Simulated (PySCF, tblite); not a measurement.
**C₆H₁₄BOP: geometry, infrared bands and NMR shifts**

Aim: predict the infrared bands and NMR shifts of C₆H₁₄BOP (`[BH3-][P@@H+](CC(C)=O)C1CC1`).

Computed with tblite 0.8.0 and PySCF 2.14.0, with density-fitted response routines of our own, on a single molecule in the gas phase. Atoms are numbered from 0 throughout.

## 1. Starting geometry

23 atoms, charge 0, multiplicity 1; geometry from: force field or distance geometry start.

Bonds of the start (Å): B0–P1 1.87, P1–C2 1.79, C2–C3 1.47, C3–C4 1.51, C3–O5 1.21, P1–C6 1.83, C6–C7 1.53, C7–C8 1.50, C8–C6 1.49, B0–H9 1.19, B0–H10 1.21, B0–H11 1.17, P1–H12 1.39, C2–H13 1.10, C2–H14 1.12, C4–H15 1.12, C4–H16 1.10, C4–H17 1.10, C6–H18 1.10, C7–H19 1.11, C7–H20 1.10, C8–H21 1.11, C8–H22 1.10.

## 2. Optimising the geometry with GFN2-xTB

Job settings and geometry (Å):

```
{"job": {"kind": "relax", "xc": "GFN2-xTB", "basis": "xTB"}, "charge": 0, "multiplicity": 1}
B     -0.585200     2.325300     0.376900
P     -0.575400     0.657900    -0.474900
C      0.958700    -0.257700    -0.309500
C      2.127800     0.511700     0.147500
C      3.418800    -0.261800     0.294000
O      2.117700     1.686300     0.436000
C     -1.853400    -0.369300     0.344600
C     -1.654900    -1.842200    -0.020700
C     -2.869700    -1.085200    -0.471500
H     -0.634500     2.189600     1.560400
H     -1.623500     2.862500     0.083500
H      0.265200     3.058000     0.056500
H     -0.917500     0.791200    -1.815700
H      0.811400    -1.119500     0.362500
H      1.192300    -0.688000    -1.314900
H      3.156400    -1.351200     0.332100
H      4.103900    -0.111400    -0.547100
H      3.880400    -0.064500     1.275000
H     -2.012500    -0.243500     1.430300
H     -0.869500    -2.081300    -0.764400
H     -1.728100    -2.543000     0.818900
H     -3.850900    -1.257700     0.010200
H     -2.862200    -0.779400    -1.526700
```

Started as:

```sh
OMP_NUM_THREADS=1 python probes_run.py task.json out
```

This one command runs all jobs of the session in turn.

**Question.** This job is followed by: GFN2-xTB harmonic vibrations, gas phase; GIAO PBE0/pcSseg-1 NMR shielding, non-relativistic, gas phase. Predict these results of the whole session: strongest single infrared mode (GFN2-xTB); zero-point energy (GFN2-xTB); 13C shifts against TMS (PBE0/pcSseg-1); 1H shifts against TMS (PBE0/pcSseg-1, means over atoms taken as alike); 11B shifts against BF3·OEt2 (PBE0/pcSseg-1); 31P shifts against H3PO4 (PBE0/pcSseg-1); 17O shifts against H2O (PBE0/pcSseg-1).

As calculated:

```
                                                              quantity                                                           value
                             strongest single infrared mode (GFN2-xTB)                                           1757 cm⁻¹, 304 km/mol
                                          zero-point energy (GFN2-xTB)                                                  115.2 kcal/mol
                                13C shifts against TMS (PBE0/pcSseg-1)                           209.4, 44.2, 36.4, 10.1, 9.0, 8.1 ppm
1H shifts against TMS (PBE0/pcSseg-1, means over atoms taken as alike)  3.74, 2.99, 2.82, 2.43, 1.06, 0.95, 0.83, 0.77, 0.55, 0.50 ppm
                           11B shifts against BF3·OEt2 (PBE0/pcSseg-1)                                                       -51.2 ppm
                              31P shifts against H3PO4 (PBE0/pcSseg-1)                                                        16.3 ppm
                                17O shifts against H2O (PBE0/pcSseg-1)                                                       677.6 ppm
```

**Reading.** Relaxing lowered the energy by 1.378 eV in 210 steps; the close pair that moved most is P1–C2, from 1.794 to 1.855 Å. No mode is imaginary among the 63: a minimum at this level. The strongest single mode, at 1757 cm⁻¹, moves mainly C3 and O5. Unscaled tight-binding wavenumbers are off by several per cent, some by more. Its intensities can rank the bands wrongly. The most deshielded carbon is C3 (ketone carbonyl carbon), at 209.4 ppm: the double bond to the heteroatom, with no lone-pair donor beside it, deshields it most. At PBE0/pcSseg-1: The largest span, 1270 ppm, is at O5, where the paramagnetic term is -744 ppm.

Run time: one of the runs behind this, the PBE0/pcSseg-1 NMR shielding run (23 atoms in its input), took 2.4 min of wall time on one thread (processor not recorded).
